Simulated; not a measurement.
# WF2: a series of runs

Runs on WF2, each read by itself: gap and moments.

Program: an electronic-structure code. Level of theory: DFT PBE+U, scalar-relativistic, plane waves, PAW. These are calculated values, not measurements.

5 further runs of the same task are left out: 5 that didn't finish. Runs told in other sessions of the task aren't counted.

**1. The system as given**

Symmetry: P4_2/mnm, No. 136, tetragonal system. Conventional cell: a = 4.570 Å, b = 4.570 Å, c = 3.844 Å, α = 90.00°, β = 90.00°, γ = 90.00°. W (site symmetry mmm) is surrounded by 6 F at 2.00 to 2.28 Å. Around F (site symmetry m2m) lie 3 W at 2.00 to 2.28 Å.

Structure file:

```xyz
6
Lattice="4.5698 0.0000 0.0000 0.0000 4.5698 0.0000 0.0000 0.0000 3.8444" Properties=species:S:1:pos:R:3 pbc="T T T"
W     0.0000    0.0000    0.0000
W     2.2849    2.2849    1.9222
F     1.4153    1.4153    0.0000
F     3.1545    3.1545    0.0000
F     3.7002    0.8696    1.9222
F     0.8696    3.7002    1.9222
```

**2. Volume fm: 0.8 V/V0**

input.yaml reads:

```yaml
crystal:
  lattice:
    - [4.5698039384, 0.0, 0.0]
    - [0.0, 4.5698039384, 0.0]
    - [0.0, 0.0, 3.8443840564]
  atoms:
    - { symbol: W, position: [0.0, 0.0, 0.0], spin: 1.0 }
    - { symbol: W, position: [0.5, 0.5, 0.5], spin: 1.0 }
    - { symbol: F, position: [0.3097010805, 0.3097010805, 0.0] }
    - { symbol: F, position: [0.6902989195, 0.6902989195, 0.0] }
    - { symbol: F, position: [0.8097010805, 0.1902989195, 0.5] }
    - { symbol: F, position: [0.1902989195, 0.8097010805, 0.5] }
basis:
  ecutwfc: 420
kpoints:
  mp_grid: { grid: [8, 8, 8] }
hamiltonian:
  xc: pbe
  hubbard: { sites: [{ species: W, l: d, u_eff: 6.2 }] }
scf:
  occupations: { method: gaussian, width: 0.1 }
output:
  forces: true
  stress: true
  eigenvalues: true
  populations: true
magnetization:
  spin_polarized: true
```

Launch:

```
dft run input.yaml --threads 1 --pin off --max-ram 2560MiB --backend cpu --events-out ev --progress --plain --runs-dir out
```

The log of the run (excerpt; [...] marks lines left out):

```text
Warning: RAYON_NUM_THREADS=1 ignored (pool sized by the plan → 1); use --threads N
W: projections on atomic orbitals take those of the free atom [Kr 4d10 4f14] 5s2 5p6 5d4 6s2, of charge +0.00 (hamiltonian.pseudopotentials.projection_atoms); the dataset's partial waves leave at most 6.5e-5 of an orbital's norm unspanned inside its sphere
F: projections on atomic orbitals take those of the free atom [He] 2s2 2p5, of charge +0.00 (hamiltonian.pseudopotentials.projection_atoms); the dataset's partial waves leave at most 1.6e-8 of an orbital's norm unspanned inside its sphere
[...]
Pseudopotentials: kind: paw
Pseudopotential: W, paw, valence charge 14, recommended cutoff 420 eV (normal), W.paw
Pseudopotential: F, paw, valence charge 7, recommended cutoff 420 eV (normal), F.paw
Functional definition: PBE
[...]
Crystal: 6 atoms, lattice volume = 80.283 Å³
Basis set: ecut = 420 eV, 1565 PW (Γ), exchange–correlation on 64×64×54 points (8 copies of the dense FFT grid, shifted against one another)
Bands: 35, of which v1, the nominal top of the filled ones, is band 28 counted from 1 (27 counted from 0)
Symmetry: 16 space group operations
Space group: P42/mnm (ITA 136), of the structure as read, at distance tolerance 4.3e-5 Å
Magnetic group: BNS 136.495 (UNI 1155), of the structure as read, at distance tolerance 4.3e-5 Å
k-points: 75 of 512
[...]
Starting moments: Σ|m| = 2 μB on 2 of 6 sites
[...]
WARN: an SCF from antiferromagnetic starting moments (-3.23, 3.23, 0.00, 0.00, 0.00, 0.00 Bohr magnetons, atom by atom) was not made, by what the run has read of turns of its moments that order reads lower: the deck asks for what bars it, or types moments that do [...]
SCF converged after 13 iterations
Magnetization: 7.9935 μB (31.9967 up, 24.0033 down)
Absolute magnetization: 8.0144 μB (∫|ρ↑−ρ↓|, with the PAW one-centre terms)
Spin contamination: 0.0197 ħ² per cell (⟨S²⟩ above its minimum at these occupations)
Per-site moments (μB) at R_I (Å): [(1.7511561776994091, 0.8256181636330292), (1.7511561776994078, 0.8256181636330292), (0.07429970591854336, 0.8256181636330292), (0.0742997059185434, 0.8256181636330292), (0.07429970591854329, 0.8256181636330292), (0.07429970591854324, 0.8256181636330292)]
Free energy (F): -23990.021362 eV
[...]
E sigma→0 (E₀):  -23990.019308 eV
Entropy (-TS):   -0.004109 eV (-0.685 meV/atom)
Fermi energy:    11.955275 eV
[...]
--- Forces (eV/Å), atoms counted from 1 ---
  atom   1  W      0.00000000    -0.00000000     0.00000000
  atom   2  W      0.00000000     0.00000000     0.00000000
  atom   3  F      0.94096423     0.94096423     0.00000000
  atom   4  F     -0.94096423    -0.94096423     0.00000000
  atom   5  F      0.94096423    -0.94096423     0.00000000
  atom   6  F     -0.94096423     0.94096423     0.00000000
[...]
--- Stress (GPa, compression-positive) ---
       28.477527       0.000000       0.000000
        0.000000      28.477527       0.000000
        0.000000       0.000000      29.884023
  P = ⅓ Tr σ = 28.9464 GPa (289.464 kbar)
--- Band table (eV; the first three rows and the last of 150) ---
[...]
Occupation matrices written to <dir>
--- Löwdin populations: 6 sites ---
  site symbol       q [e]    m [muB]
     0      W     12.8750     3.8472
     1      W     12.8750     3.8472
     2      F      7.5184     0.0597
     3      F      7.5184     0.0597
     4      F      7.5184     0.0597
     5      F      7.5184     0.0597
  spilling = 0.003154 (of n_electrons = 56.000000)
```

Caution: the run may have ended on a state that is not the lowest.

It took 38 s on 1 thread of Intel Xeon Platinum 8375C at 2.90GHz (Ice Lake), shared host; peak memory 0.75 GiB.

**3. Volume fm: 0.86 V/V0**

input.yaml: that of step 2 with these lines changed.

```diff
@@ -2,5 +2,5 @@
   lattice:
-    - [4.5698039384, 0.0, 0.0]
-    - [0.0, 4.5698039384, 0.0]
-    - [0.0, 0.0, 3.8443840564]
+    - [4.6813062737, 0.0, 0.0]
+    - [0.0, 4.6813062737, 0.0]
+    - [0.0, 0.0, 3.9381862864]
   atoms:
```

Launch:

```
dft run input.yaml --threads 1 --pin off --max-ram 2560MiB --backend cpu --events-out ev --progress --plain --runs-dir out
```

The log of the run (excerpt; [...] marks lines left out):

```text
Warning: RAYON_NUM_THREADS=1 ignored (pool sized by the plan → 1); use --threads N
W: projections on atomic orbitals take those of the free atom [Kr 4d10 4f14] 5s2 5p6 5d4 6s2, of charge +0.00 (hamiltonian.pseudopotentials.projection_atoms); the dataset's partial waves leave at most 6.5e-5 of an orbital's norm unspanned inside its sphere
F: projections on atomic orbitals take those of the free atom [He] 2s2 2p5, of charge +0.00 (hamiltonian.pseudopotentials.projection_atoms); the dataset's partial waves leave at most 1.6e-8 of an orbital's norm unspanned inside its sphere
[...]
Pseudopotentials: kind: paw
Pseudopotential: W, paw, valence charge 14, recommended cutoff 420 eV (normal), W.paw
Pseudopotential: F, paw, valence charge 7, recommended cutoff 420 eV (normal), F.paw
Functional definition: PBE
[...]
Crystal: 6 atoms, lattice volume = 86.304 Å³
Basis set: ecut = 420 eV, 1685 PW (Γ), exchange–correlation on 64×64×54 points (8 copies of the dense FFT grid, shifted against one another)
[...]
WARN: an SCF from antiferromagnetic starting moments (-3.24, 3.24, 0.00, 0.00, 0.00, 0.00 Bohr magnetons, atom by atom) was not made, by what the run has read of turns of its moments that order reads lower: the deck asks for what bars it, or types moments that do [...]
Free energy (F): -23990.861895 eV
[...]
E sigma→0 (E₀):  -23990.860356 eV
Entropy (-TS):   -0.003078 eV (-0.513 meV/atom)
Fermi energy:    10.422524 eV
[...]
--- Forces (eV/Å), atoms counted from 1 ---
  atom   1  W      0.00000000    -0.00000000     0.00000000
  atom   2  W      0.00000000     0.00000000     0.00000000
  atom   3  F      0.56901984     0.56901984     0.00000000
  atom   4  F     -0.56901984    -0.56901984     0.00000000
  atom   5  F      0.56901984    -0.56901984     0.00000000
  atom   6  F     -0.56901984     0.56901984     0.00000000
[...]
--- Stress (GPa, compression-positive) ---
       16.201978       0.000000       0.000000
        0.000000      16.201978       0.000000
        0.000000       0.000000      17.132688
  P = ⅓ Tr σ = 16.5122 GPa (165.122 kbar)
--- Band table (eV; the first three rows and the last of 150) ---
[...]
Occupation matrices written to <dir>
--- Löwdin populations: 6 sites ---
  site symbol       q [e]    m [muB]
     0      W     12.8329     3.8765
     1      W     12.8329     3.8765
     2      F      7.5389     0.0476
     3      F      7.5389     0.0476
     4      F      7.5389     0.0476
     5      F      7.5389     0.0476
  spilling = 0.003192 (of n_electrons = 56.000000)
```

Caution: the run may have ended on a state that is not the lowest.

It took 42 s on 1 thread of Intel Xeon Platinum 8375C at 2.90GHz (Ice Lake), shared host; peak memory 0.77 GiB.

**4. Volume fm: 0.92 V/V0**

input.yaml: that of step 3 with these lines changed.

```diff
@@ -2,5 +2,5 @@
   lattice:
-    - [4.6813062737, 0.0, 0.0]
-    - [0.0, 4.6813062737, 0.0]
-    - [0.0, 0.0, 3.9381862864]
+    - [4.7877358463, 0.0, 0.0]
+    - [0.0, 4.7877358463, 0.0]
+    - [0.0, 0.0, 4.0277210143]
   atoms:
@@ -26,2 +26,6 @@
   populations: true
+  write_density: true
+  write_potential: true
+  elf: true
+  volumetric_format: npy
 magnetization:
```

Launch:

```
dft run input.yaml --threads 1 --pin off --max-ram 2560MiB --backend cpu --events-out ev --progress --plain --runs-dir out
```

The log of the run (excerpt; [...] marks lines left out):

```text
Warning: RAYON_NUM_THREADS=1 ignored (pool sized by the plan → 1); use --threads N
W: projections on atomic orbitals take those of the free atom [Kr 4d10 4f14] 5s2 5p6 5d4 6s2, of charge +0.00 (hamiltonian.pseudopotentials.projection_atoms); the dataset's partial waves leave at most 6.5e-5 of an orbital's norm unspanned inside its sphere
F: projections on atomic orbitals take those of the free atom [He] 2s2 2p5, of charge +0.00 (hamiltonian.pseudopotentials.projection_atoms); the dataset's partial waves leave at most 1.6e-8 of an orbital's norm unspanned inside its sphere
[...]
Pseudopotentials: kind: paw
Pseudopotential: W, paw, valence charge 14, recommended cutoff 420 eV (normal), W.paw
Pseudopotential: F, paw, valence charge 7, recommended cutoff 420 eV (normal), F.paw
Functional definition: PBE
[...]
Crystal: 6 atoms, lattice volume = 92.325 Å³
Basis set: ecut = 420 eV, 1817 PW (Γ), exchange–correlation on 72×72×54 points (8 copies of the dense FFT grid, shifted against one another)
[...]
WARN: an SCF from antiferromagnetic starting moments (-3.26, 3.26, 0.00, 0.00, 0.00, 0.00 Bohr magnetons, atom by atom) was not made, by what the run has read of turns of its moments that order reads lower: the deck asks for what bars it, or types moments that do [...]
Free energy (F): -23991.308788 eV
[...]
E sigma→0 (E₀):  -23991.307516 eV
Entropy (-TS):   -0.002545 eV (-0.424 meV/atom)
Fermi energy:    9.081537 eV
[...]
--- Forces (eV/Å), atoms counted from 1 ---
  atom   1  W      0.00000000    -0.00000000     0.00000000
  atom   2  W     -0.00000000    -0.00000000    -0.00000000
  atom   3  F      0.28377243     0.28377243    -0.00000000
  atom   4  F     -0.28377243    -0.28377243     0.00000000
  atom   5  F      0.28377243    -0.28377243     0.00000000
  atom   6  F     -0.28377243     0.28377243    -0.00000000
[...]
--- Stress (GPa, compression-positive) ---
        7.621540       0.000000       0.000000
        0.000000       7.621540       0.000000
        0.000000       0.000000       8.090877
  P = ⅓ Tr σ = 7.7780 GPa (77.780 kbar)
--- Band table (eV; the first three rows and the last of 150) ---
[...]
Occupation matrices written to <dir>
--- Löwdin populations: 6 sites ---
  site symbol       q [e]    m [muB]
     0      W     12.7960     3.8997
     1      W     12.7960     3.8997
     2      F      7.5564     0.0366
     3      F      7.5564     0.0366
     4      F      7.5564     0.0366
     5      F      7.5564     0.0366
  spilling = 0.003260 (of n_electrons = 56.000000)
```

Caution: the run may have ended on a state that is not the lowest.

It took 51 s on 1 thread of Intel Xeon Platinum 8375C at 2.90GHz (Ice Lake), shared host; peak memory 0.81 GiB.

Density in a lattice plane of the grid's cell (edges 4.79 and 4.79 Å, at 0.000 of the third edge), which holds W and F.

Ten even steps from '0' (0.02 e/Å³) to '9' (12.89 e/Å³):
```
333210000000000000001233
332100000000000000000123
211000000000000000000011
000000000000000122100000
000000000000001466420000
000000000000002699620000
000000000000002588520000
000000000000001234210000
000000000000000011000000
000000000000000000000000
000000011000000000000000
000001243210000000000000
000002588520000000000000
000002699620000000000000
000002466410000000000000
000000122100000000000000
211000000000000000000011
332100000000000000000123
333210000000000000001233
234310000000000000001343
```
Columns run along the first of these edges and rows up along the second, over one cell in 24 and 20 even steps from the bottom left corner. Atoms in the plane (fractional): W at (0.00, 0.00), F at (0.31, 0.31), F at (0.69, 0.69).

ELF in the same plane.

Values, 12 rows by 12 columns:
```
0.56 0.68 0.59 0.40 0.20 0.03 0.04 0.19 0.24 0.12 0.23 0.63
0.67 0.59 0.37 0.28 0.10 0.03 0.28 0.69 0.79 0.72 0.14 0.23
0.30 0.40 0.28 0.14 0.04 0.06 0.56 0.83 0.70 0.75 0.72 0.12
0.15 0.20 0.10 0.04 0.02 0.05 0.55 0.81 0.52 0.70 0.79 0.24
0.03 0.03 0.03 0.06 0.05 0.03 0.21 0.74 0.81 0.83 0.69 0.19
0.01 0.04 0.28 0.56 0.55 0.21 0.04 0.21 0.55 0.56 0.28 0.04
0.03 0.19 0.69 0.83 0.81 0.74 0.21 0.03 0.05 0.06 0.03 0.03
0.15 0.24 0.79 0.70 0.52 0.81 0.55 0.05 0.02 0.04 0.10 0.20
0.30 0.12 0.72 0.75 0.70 0.83 0.56 0.06 0.04 0.14 0.28 0.40
0.67 0.23 0.14 0.72 0.79 0.69 0.28 0.03 0.10 0.28 0.37 0.59
0.56 0.63 0.23 0.12 0.24 0.19 0.04 0.03 0.20 0.40 0.59 0.68
0.00 0.56 0.67 0.30 0.15 0.03 0.01 0.03 0.15 0.30 0.67 0.56
```
Columns run along the first of these edges and rows up along the second, over one cell in 12 and 12 even steps from the bottom left corner. Atoms in the plane (fractional): W at (0.00, 0.00), F at (0.31, 0.31), F at (0.69, 0.69).

Both are smooth fields of the valence electrons: close to the nuclei they are not physical.

Spin density (up less down) in a lattice plane of the grid's cell (edges 4.79 and 4.79 Å, at 0.000 of the third edge), which holds W and F.

Ten even steps from ' ' (-0.07 e/Å³) to '@' (0.78 e/Å³):
```
++**%%@@%%++--......            ....::--========
##%%@@%%**==::......              ..........::==
%%@@##**==--::......                  ......::++
++++++--::::......            ....        ..::==
::--::::..........          ..::::        ....::
................            ..::::..        ....
............                    ..::::..      ..
  ....                            ....          
                                                
                                                
                                                
            ....                            ....
....      ..::::..                    ..........
......        ..::::..            ..............
::::....        ::::..          ..........::::--
++==::..        ....            ......::::--++++
%%++::......                  ......::--==**##@@
##==::..........              ......::==**%%@@%%
++========--::....            ......--++%%@@%%**
**++**@@%%++::......          ......::++%%@@**++
```
Columns run along the first of these edges and rows up along the second, over one cell in 24 and 20 even steps from the bottom left corner. Atoms in the plane (fractional): W at (0.00, 0.00), F at (0.31, 0.31), F at (0.69, 0.69).

The highest ELF values outside the cores: 0.83 in the shell around F, 0.6 Å from F.

(Continued in part 2 of 2.)
